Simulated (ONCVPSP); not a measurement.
# Re: generating and testing an ONCV potential

Aim: build the potential from the settings below, then test how well it stands in for the atom: other configurations, scattering, ghost states and the plane-wave cutoff that it needs.

Method: ONCVPSP 4.0.1.1 (patched build), PBEsol, scalar-relativistic.

## (1) Starting point

Typed settings, in words:

```json
{"element": "rhenium (Re, Z = 75)", "type": "optimised norm-conserving Vanderbilt (ONCV)", "frozen core": "[Kr] 4d10 4f14", "valence charge": "15", "reference configuration": "5s2 5p6 5d5 6s2", "partial waves": "5s+6s: rc 2.00 bohr, ncon 3, nbas 7, qcut 4.9 1/bohr, 3 projectors, debl 2.7 Ha; 5p: rc 2.00 bohr, ncon 4, nbas 8, qcut 6.1 1/bohr, 2 projectors, debl 3.6 Ha; 5d: rc 1.85 bohr, ncon 3, nbas 8, qcut 8.9 1/bohr, local; f scattering state at 0.33 Ha: rc 1.85 bohr, ncon 4, nbas 8, qcut 5.5 1/bohr, 2 projectors, debl 1.2 Ha", "local potential": "the d channel", "core correction": "Teter function, fcfact 4.75, rcfact 1.65"}
```

The outer shells as boxes (Hund's rule for the drawing; the calculation is spin-unpolarised):

```
[Kr] core
4d [↑↓][↑↓][↑↓][↑↓][↑↓]
4f [↑↓][↑↓][↑↓][↑↓][↑↓][↑↓][↑↓]
5s [↑↓]
5p [↑↓][↑↓][↑↓]
5d [↑ ][↑ ][↑ ][↑ ][↑ ]
6s [↑↓]
```

## (2) The generation run

Re.dat

```
# ATOM AND REFERENCE CONFIGURATION
# atsym  z   nc   nv     iexc    psfile
  Re 75.00   10    4  -116133      upf
#
#   n    l    f
    1    0    2.00
    2    0    2.00
    2    1    6.00
    3    0    2.00
    3    1    6.00
    3    2   10.00
    4    0    2.00
    4    1    6.00
    4    2   10.00
    4    3   14.00
    5    0    2.00
    5    1    6.00
    5    2    5.00
    6    0    2.00
#
# PSEUDOPOTENTIAL AND OPTIMIZATION
# lmax
    3
#
#   l,   rc,      ep,       ncon, nbas, qcut
    0    2.00    0.00    3    7    4.90
    1    2.00    0.00    4    8    6.10
    2    1.85    0.00    3    8    8.90
    3    1.85    0.33    4    8    5.50
#
# LOCAL POTENTIAL
# lloc, lpopt,  rc(5),   dvloc0
    2    5    1.85    0.00
#
# VANDERBILT-KLEINMAN-BYLANDER PROJECTORs
# l, nproj, debl
    0    3    2.70
    1    2    3.60
    2    0    1.10
    3    2    1.20
#
# MODEL CORE CHARGE
# icmod, fcfact, rcfact
    3    4.75    1.65
#
# LOG DERIVATIVE ANALYSIS
# epsh1, epsh2, depsh
   -5.00    5.00    0.04
#
# OUTPUT GRID
# rlmax, drl
    6.00    0.01
#
# TEST CONFIGURATIONS
# ncnf
    4
# nvcnf
#   n    l    f
    4
    5    0    2.00
    5    1    6.00
    5    2    5.00
    6    0    1.00
#
    4
    5    0    2.00
    5    1    6.00
    5    2    5.00
    6    0    0.00
#
    4
    5    0    2.00
    5    1    6.00
    5    2    4.00
    6    0    0.00
#
    5
    5    0    2.00
    5    1    6.00
    5    2    5.00
    6    0    1.00
    6    1    1.00
#
```

On the command line:

```
$ oncvpsp.x < Re.dat > Re.out
```

Output in Re.out (without the consistency checks and plot data):

```text
ONCVPSP  (Optimized Norm-Conservinng Vanderbilt PSeudopotential)
scalar-relativistic version 4.0.1.1, modified

#   n    l    f        energy (Ha)
    1    0    2.00    -2.6327733E+03
    2    0    2.00    -4.5648140E+02
    2    1    6.00    -3.9837527E+02
    3    0    2.00    -1.0567574E+02
    3    1    6.00    -8.8545952E+01
    3    2   10.00    -6.9129494E+01
    4    0    2.00    -2.2040943E+01
    4    1    6.00    -1.6422504E+01
    4    2   10.00    -9.3772899E+00
    4    3   14.00    -1.5561637E+00
    5    0    2.00    -3.1344368E+00
    5    1    6.00    -1.7283883E+00
    5    2    5.00    -1.9840145E-01
    6    0    2.00    -2.1979029E-01

Reference configufation results
  iterations    30
  all-electron total energy (Ha)   -1.66873825D+04

Begin loop to  construct optimized pseudo wave functions
and semi-local pseudopoentials for all angular momenta

   Wellstate for l =  0  n =  8
     eigenvalue =   2.4802
     asymptotic potential =   2.9802
     half-point radius =  3.9832

Calculating optimized projector #   1

 for l=   0

    Fraction of norm inside rc  0.989132
    Optimizing pswf for qcut=   4.90 a_B^-1,  ecut=  12.00 Ha
    Residual kinetic energy error=  3.58D-06 Ha

    Energy error per electron        Cutoff
         Ha          eV             Ha
         0.01000     0.27211        5.62
         0.00100     0.02721        7.36
         0.00010     0.00272        8.79
         0.00001     0.00027       10.11

Calculating optimized projector #   2

 for l=   0

    Fraction of norm inside rc  0.145434
    Optimizing pswf for qcut=   4.90 a_B^-1,  ecut=  12.00 Ha
    Residual kinetic energy error=  7.18D-05 Ha

    Energy error per electron        Cutoff
         Ha          eV             Ha
         0.01000     0.27211        4.47
         0.00100     0.02721        6.03
         0.00010     0.00272       11.17
         0.00001     0.00027       43.70

Calculating optimized projector #   3

 for l=   0

    Fraction of norm inside rc  0.123759
    Optimizing pswf for qcut=   4.90 a_B^-1,  ecut=  12.00 Ha
    Residual kinetic energy error=  7.98D-04 Ha

    Energy error per electron        Cutoff
         Ha          eV             Ha
         0.01000     0.27211        5.94
         0.00100     0.02721       11.46
         0.00010     0.00272       24.41
         0.00001     0.00027       54.40

   Wellstate for l =  1  n =  7
     eigenvalue =   1.8716
     asymptotic potential =   2.3716
     half-point radius =  3.4465

Calculating optimized projector #   1

 for l=   1

    Fraction of norm inside rc  0.953979
    Optimizing pswf for qcut=   6.11 a_B^-1,  ecut=  18.65 Ha
    Residual kinetic energy error=  5.32D-07 Ha

    Energy error per electron        Cutoff
         Ha          eV             Ha
         0.01000     0.27211        9.86
         0.00100     0.02721       12.62
         0.00010     0.00272       14.89
         0.00001     0.00027       16.57

Calculating optimized projector #   2

 for l=   1

    Fraction of norm inside rc  0.189434
    Optimizing pswf for qcut=   6.11 a_B^-1,  ecut=  18.65 Ha
    Residual kinetic energy error=  3.67D-05 Ha

    Energy error per electron        Cutoff
         Ha          eV             Ha
         0.01000     0.27211        9.27
         0.00100     0.02721       12.14
         0.00010     0.00272       14.59
         0.00001     0.00027       44.46

Calculating optimized projector #   1

 for l=   2

    Fraction of norm inside rc  0.554038
    Optimizing pswf for qcut=   8.90 a_B^-1,  ecut=  39.61 Ha
    Residual kinetic energy error=  4.01D-09 Ha

    Energy error per electron        Cutoff
         Ha          eV             Ha
         0.01000     0.27211       12.02
         0.00100     0.02721       16.00
         0.00010     0.00272       19.39
         0.00001     0.00027       22.25

   Wellstate for l =  3  n =  5
     eigenvalue =   0.3300
     asymptotic potential =   0.8300
     half-point radius =  8.3991

   Wellstate for l =  3  n =  6
     eigenvalue =   1.5300
     asymptotic potential =   2.0300
     half-point radius =  4.3965

Calculating optimized projector #   1

 for l=   3

    Fraction of norm inside rc  0.006911
    Optimizing pswf for qcut=   5.50 a_B^-1,  ecut=  15.11 Ha
    Residual kinetic energy error=  6.97D-05 Ha

    Energy error per electron        Cutoff
         Ha          eV             Ha
         0.01000     0.27211        2.01
         0.00100     0.02721        7.21
         0.00010     0.00272       14.03
         0.00001     0.00027       62.49

Calculating optimized projector #   2

 for l=   3

    Fraction of norm inside rc  0.180211
    Optimizing pswf for qcut=   5.50 a_B^-1,  ecut=  15.11 Ha
    Residual kinetic energy error=  3.44D-02 Ha

    Energy error per electron        Cutoff
         Ha          eV             Ha
         0.01000     0.27211       22.39
         0.00100     0.02721       87.93
         0.00010     0.00272      102.29
         0.00001     0.00027      130.76

Construct Vanderbilt / Kleinmman-Bylander projectors

B matrix Hermiticity error, ll=   0
   1   2    4.1721E-04
   1   3    8.2908E-04
   2   3   -1.6365E-04

  Orthonormal projector coefficients  6.7143E+00  1.9771E+00  4.4969E-01

B matrix Hermiticity error, ll=   1
   1   2   -5.4696E-04

  Orthonormal projector coefficients  1.3220E+00 -6.1794E-01

B matrix Hermiticity error, ll=   3
   1   2    1.3546E-05

  Orthonormal projector coefficients -3.9867E+01  1.2234E+00

Model core correction analysis
  based on d2Exc/dn_idn_j

d2excae - all-electron derivatives

   -2.811678D-02   -2.456001D-02   -1.121933D-02   -1.683437D-03
   -2.456004D-02   -2.448967D-02   -1.464271D-02   -2.666980D-03
   -1.121939D-02   -1.464273D-02   -1.755340D-02   -1.203430D-02
   -1.683427D-03   -2.666860D-03   -1.203236D-02   -2.372784D-02

d2excps - pseudofunction derivatives with no core correction

   -5.550222D-02   -3.514675D-02   -1.301989D-02   -4.121094D-03
   -3.514791D-02   -3.232693D-02   -1.708993D-02   -3.413828D-03
   -1.302023D-02   -1.709011D-02   -1.870147D-02   -1.215745D-02
   -4.122288D-03   -3.413752D-03   -1.215549D-02   -2.394800D-02

rms 2nd derivative error    8.171725E-03

rmatch, rhocmatch    0.9177   11.1197

Teter function model core charge with specified parameters

d2excps - pseudofunction derivatives with core correction

   -2.563091D-02   -1.879062D-02   -8.225576D-03   -2.029042D-03
   -1.879063D-02   -1.934319D-02   -1.207842D-02   -2.617904D-03
   -8.225534D-03   -1.207833D-02   -1.607413D-02   -1.201950D-02
   -2.029032D-03   -2.617796D-03   -1.201758D-02   -2.380029D-02

rms 2nd derivative error    2.880460E-03

Pseudoatom total energy  -81.118858

Diagnostic tests using Vanderbilt-Kleinman-Bylander pseudopotentials
  1 or more projectors used as specified by nproj input data

   l    rcore       rmatch      e in        delta e   norm test  slope test

   0   2.0093245   2.0703319  -3.1344368   0.0000082   1.0002226   1.0001993
   0   2.0093245   2.0703319  -0.2197903   0.0000158   1.0000760   0.9999297
   0   2.0093245   2.0703319   2.4802097   0.0000274   1.0002686   1.0002686

   1   2.0093245   2.0703319  -1.7283883  -0.0000066   1.0005500   1.0005443
   1   2.0093245   2.0703319   1.8716117  -0.0000256   0.9993879   0.9993879

   2   1.8589869   1.9154298  -0.1984014  -0.0000009   1.0000003   1.0000040

   3   1.8589869   1.9154298   0.3300000   0.0000211   1.0001721   1.0001721
   3   1.8589869   1.9154298   1.5300000   0.0000312   1.0001336   1.0001336

 Testing for bound ghosts
   n   l    E NL Schr. Eq   E Basis Diag.   E Cutoff

   1   0       -3.134429       -3.134434     65.87
   2   0       -0.219775       -0.205909     65.87

   2   1       -1.728395       -1.728395     75.50

       3                       -7.158998    111.29  WARNING - GHOST(-)

 Testing for highly-localized positive-energy ghosts
       l    <radius>/rc     E Basis Diag.   E Cutoff

       0        0.980916       10.581991     65.87  WARNING - GHOST(+)

       3        0.722998       25.929777    111.29  WARNING - GHOST(+)

       3        0.985331       46.360604    111.29  WARNING - GHOST(+)

Test configuration 0

   n   l     f        eae           eps        diff
   1   0  2.0000-2632.77327382
   2   0  2.0000 -456.48140006
   2   1  6.0000 -398.37526985
   3   0  2.0000 -105.67574444
   3   1  6.0000  -88.54595182
   3   2 10.0000  -69.12949373
   4   0  2.0000  -22.04094330
   4   1  6.0000  -16.42250364
   4   2 10.0000   -9.37728986
   4   3 14.0000   -1.55616369
   5   0  2.0000   -3.13443680   -3.13442861    8.19D-06
   5   1  6.0000   -1.72838830   -1.72839492   -6.62D-06
   5   2  5.0000   -0.19840145   -0.19840232   -8.66D-07
   6   0  2.0000   -0.21979029   -0.21977451    1.58D-05

    Total energies and differences
      AE_ref= -1.66873825D+04  AE_tst= -1.66873825D+04  dif=  0.00D+00
      PS_ref= -8.11188585D+01  PS_tst= -8.11188585D+01  dif=  0.00D+00
      PSP excitation error=  0.00D+00

Test configuration 1

   n   l     f        eae           eps        diff
   1   0  2.0000-2633.06096164
   2   0  2.0000 -456.76697682
   2   1  6.0000 -398.66090924
   3   0  2.0000 -105.96163718
   3   1  6.0000  -88.83184712
   3   2 10.0000  -69.41522810
   4   0  2.0000  -22.32698206
   4   1  6.0000  -16.70850695
   4   2 10.0000   -9.66318021
   4   3 14.0000   -1.84202945
   5   0  2.0000   -3.42070471   -3.42319081   -2.49D-03
   5   1  6.0000   -2.01558219   -2.01588517   -3.03D-04
   5   2  5.0000   -0.47732591   -0.47701206    3.14D-04
   6   0  1.0000   -0.46779349   -0.46811671   -3.23D-04

    Total energies and differences
      AE_ref= -1.66873825D+04  AE_tst= -1.66870410D+04  dif=  3.42D-01
      PS_ref= -8.11188585D+01  PS_tst= -8.07770937D+01  dif=  3.42D-01
      PSP excitation error= -2.52D-04

Test configuration 2

   n   l     f        eae           eps        diff
   1   0  2.0000-2633.38886890
   2   0  2.0000 -457.09201670
   2   1  6.0000 -398.98604385
   3   0  2.0000 -106.28677666
   3   1  6.0000  -89.15699144
   3   2 10.0000  -69.74020279
   4   0  2.0000  -22.65221654
   4   1  6.0000  -17.03369353
   4   2 10.0000   -9.98821076
   4   3 14.0000   -2.16689265
   5   0  2.0000   -3.74530293   -3.75171981   -6.42D-03
   5   1  6.0000   -2.34027928   -2.34132769   -1.05D-03
   5   2  5.0000   -0.78814568   -0.78758831    5.57D-04

    Total energies and differences
      AE_ref= -1.66873825D+04  AE_tst= -1.66864403D+04  dif=  9.42D-01
      PS_ref= -8.11188585D+01  PS_tst= -8.01756026D+01  dif=  9.43D-01
      PSP excitation error= -1.10D-03

Test configuration 3

   n   l     f        eae           eps        diff
   1   0  2.0000-2633.88196057
   2   0  2.0000 -457.58693266
   2   1  6.0000 -399.48097389
   3   0  2.0000 -106.77896430
   3   1  6.0000  -89.64918747
   3   2 10.0000  -70.23290209
   4   0  2.0000  -23.14361721
   4   1  6.0000  -17.52513951
   4   2 10.0000  -10.47974135
   4   3 14.0000   -2.65739044
   5   0  2.0000   -4.22898858   -4.23692697   -7.94D-03
   5   1  6.0000   -2.81395529   -2.81670482   -2.75D-03
   5   2  4.0000   -1.21597007   -1.21652062   -5.51D-04

    Total energies and differences
      AE_ref= -1.66873825D+04  AE_tst= -1.66854423D+04  dif=  1.94D+00
      PS_ref= -8.11188585D+01  PS_tst= -7.91775428D+01  dif=  1.94D+00
      PSP excitation error= -1.12D-03

Test configuration 4

   n   l     f        eae           eps        diff
   1   0  2.0000-2632.83614274
   2   0  2.0000 -456.54320672
   2   1  6.0000 -398.43706057
   3   0  2.0000 -105.73788236
   3   1  6.0000  -88.60808380
   3   2 10.0000  -69.19153519
   4   0  2.0000  -22.10323244
   4   1  6.0000  -16.48476699
   4   2 10.0000   -9.43948264
   4   3 14.0000   -1.61834589
   5   0  2.0000   -3.19690261   -3.19852331   -1.62D-03
   5   1  6.0000   -1.79104188   -1.79072563    3.16D-04
   5   2  5.0000   -0.25479232   -0.25397934    8.13D-04
   6   0  1.0000   -0.26133072   -0.26108864    2.42D-04
   6   1  1.0000   -0.07794394   -0.07838450   -4.41D-04

    Total energies and differences
      AE_ref= -1.66873825D+04  AE_tst= -1.66872045D+04  dif=  1.78D-01
      PS_ref= -8.11188585D+01  PS_tst= -8.09415383D+01  dif=  1.77D-01
      PSP excitation error=  6.44D-04
```

Run time: 8.1 s. Hardware: 1 thread of Neoverse-N1, shared host.

All-electron and pseudo partial waves u(r) = r·R(r), from the program's wave files:

```tsv
r (bohr)	5s AE	5s PS
0.100	0.1699	0.1983
0.200	0.1840	0.3879
0.300	-0.5335	0.5610
0.400	-0.5646	0.7106
0.500	-0.1103	0.8318
0.600	0.4221	0.9210
0.700	0.8309	0.9770
0.800	1.0718	1.0003
0.900	1.1665	0.9932
1.000	1.1571	0.9596
1.100	1.0824	0.9043
1.200	0.9729	0.8327
1.300	0.8500	0.7506
1.400	0.7272	0.6631
1.500	0.6122	0.5751
1.600	0.5090	0.4902
1.700	0.4191	0.4112
1.800	0.3424	0.3401
1.900	0.2780	0.2776
2.000	0.2246	0.2245
2.100	0.1806	0.1806
2.200	0.1448	0.1447
2.300	0.1157	0.1157
2.400	0.0922	0.0922
2.500	0.0733	0.0733
2.600	0.0582	0.0582
```

Densities times 4π (e/bohr³); a dash where the program caps the true core:

```tsv
r (bohr)	pseudo valence	true core	model core
0.100	9.094	–	52.09
0.300	10.61	–	46.63
0.500	12.31	–	37.28
0.700	12.64	59.2	26.48
0.900	11.02	12.67	16.57
1.100	8.203	3.16	9.012
1.300	5.365	0.9095	4.171
1.500	3.243	0.2888	1.586
1.700	1.929	0.09784	0.4653
1.900	1.189	0.03472	0.0918
2.100	0.7721	0.01276	0.00779
2.300	0.5264	0.004828	7.302e-05
2.500	0.3715	0.001871	0.001108
```

## (3) The configuration tests of the same run

Excitation and ionisation energies from 5s2 5p6 5d5 6s2, with the error of the potential.

| valence configuration | charge | ΔE all-electron (eV) | error AE − PS (meV) |
| --- | --- | --- | --- |
| 5s2 5p6 5d5 6s1 | +1 | 9.293 | -6.9 |
| 5s2 5p6 5d5 6s0 | +2 | 25.637 | -30 |
| 5s2 5p6 5d4 6s0 | +3 | 52.795 | -30 |
| 5s2 5p6 5d5 6s1 6p1 | 0 | 4.843 | +18 |

## (4) Scattering by logarithmic derivatives

Taken from the files of the generation run. The phase is arctan(r·R′/R) of the radial function R, unwrapped, with energies in Ha. A pole is an energy at which the radial function vanishes at the test radius. The pseudo phase is shifted by a multiple of π to meet the all-electron one at the reference energy. Levels narrower than the energy grid can be missing from the poles. The last column is the largest difference on the grid between −0.5 and +0.5 Ha.

```tsv
channel	radius (bohr)	reference (Ha)	poles AE	poles PS	window around the reference with phases within 0.05 rad (Ha)	largest difference near zero (rad)
s	2.03	-0.22	-3.04, 3.19	-3.04, 3.19	the whole range	0.000
p	2.03	-1.73	-1.48, 4.56	-1.48, 4.29	the whole range	0.013
d	1.88	-0.20	0.96	0.95	below 2.6	0.001
f	1.88	0.33	-1.53, 3.72	3.67	above -1.3	0.002
```

Phases (rad) along the scan:

```tsv
E (Ha)	p AE	p PS	f AE	f PS
-4.96	1.361	1.360	1.381	-1.719
-4.48	1.342	1.341	1.371	-1.735
-4.00	1.317	1.316	1.359	-1.750
-3.52	1.281	1.279	1.344	-1.767
-3.04	1.220	1.217	1.325	-1.786
-2.56	1.077	1.072	1.300	-1.808
-2.08	0.175	0.164	1.259	-1.835
-1.60	-1.483	-1.484	0.536	-1.870
-1.12	-1.714	-1.716	-1.898	-1.918
-0.64	-1.840	-1.844	-1.984	-1.989
-0.16	-1.983	-1.991	-2.103	-2.104
0.32	-2.241	-2.254	-2.324	-2.324
0.80	-2.869	-2.890	-2.818	-2.818
1.28	-3.806	-3.812	-3.654	-3.654
1.76	-4.254	-4.255	-4.192	-4.193
2.24	-4.442	-4.442	-4.433	-4.434
2.72	-4.541	-4.543	-4.561	-4.564
3.20	-4.604	-4.609	-4.644	-4.648
3.68	-4.650	-4.659	-4.708	-4.713
4.16	-4.686	-4.701	-4.765	-4.771
4.64	-4.718	-4.743	-4.826	-4.831
```

## (5) Plane-wave cutoff and ghosts

From the same output: the cutoffs (Ha) at which the residual kinetic energy of the hardest occupied pseudo-wave falls to 1 and 0.1 mHa per electron are 16 Ha and 19 Ha.

The program's own ghost test: GHOST(-) flagged for f at -194.8 eV; GHOST(+) flagged for s at 288.0 eV, f at 705.6 eV, f at 1261.5 eV.

Cutoff (Ha) at which the first wave of each channel reaches a given error (Ha per electron):

```tsv
error	s	p	d	f
1.0e-02	5.6	9.9	12.0	2.0
3.2e-03	6.5	11.2	14.1	4.0
1.0e-03	7.4	12.6	16.0	7.2
3.2e-04	8.2	13.7	17.9	10.7
1.0e-04	8.8	14.9	19.4	14.0
3.2e-05	9.4	15.8	21.0	25.2
1.0e-05	10.1	16.6	22.3	62.5
```

## (6) Outcome

| quantity | value |
| --- | --- |
| cutoffs for 1 and 0.1 mHa per electron, occupied waves | 16 Ha and 19 Ha |
| bound ghosts | f at -194.81 eV |
| GHOST(+) flags | s at 288 eV, f at 706 eV, f at 1262 eV |
| largest test error (AE − PS) | -30 meV, for 5s2 5p6 5d4 6s0 |
| largest phase difference near zero energy, channels read | 0.013 rad |
| rms error of d²Exc/dn², without and with the model core | 8.17 and 2.88 mHa |

It has a bound ghost (f), a state that the atom doesn't have, and that rules the file out. The worst unpolarised test, 5s2 5p6 5d4 6s0, is off by 30 meV on 52.8 eV; by total energies transferability rates as fair. That test lies far up in energy; among those under 40 eV, nearer to bonding, the largest error is 30 meV. By its cutoff, 16 Ha for the looser tolerance, it is soft on the atom at that tolerance. At the looser tolerance the 5d wave is the slowest; 5p needs 13 Ha. Near zero energy the phases of the channels with partial waves agree within 0.013 rad. The program also flags highly localised states, GHOST(+) (s, f). 
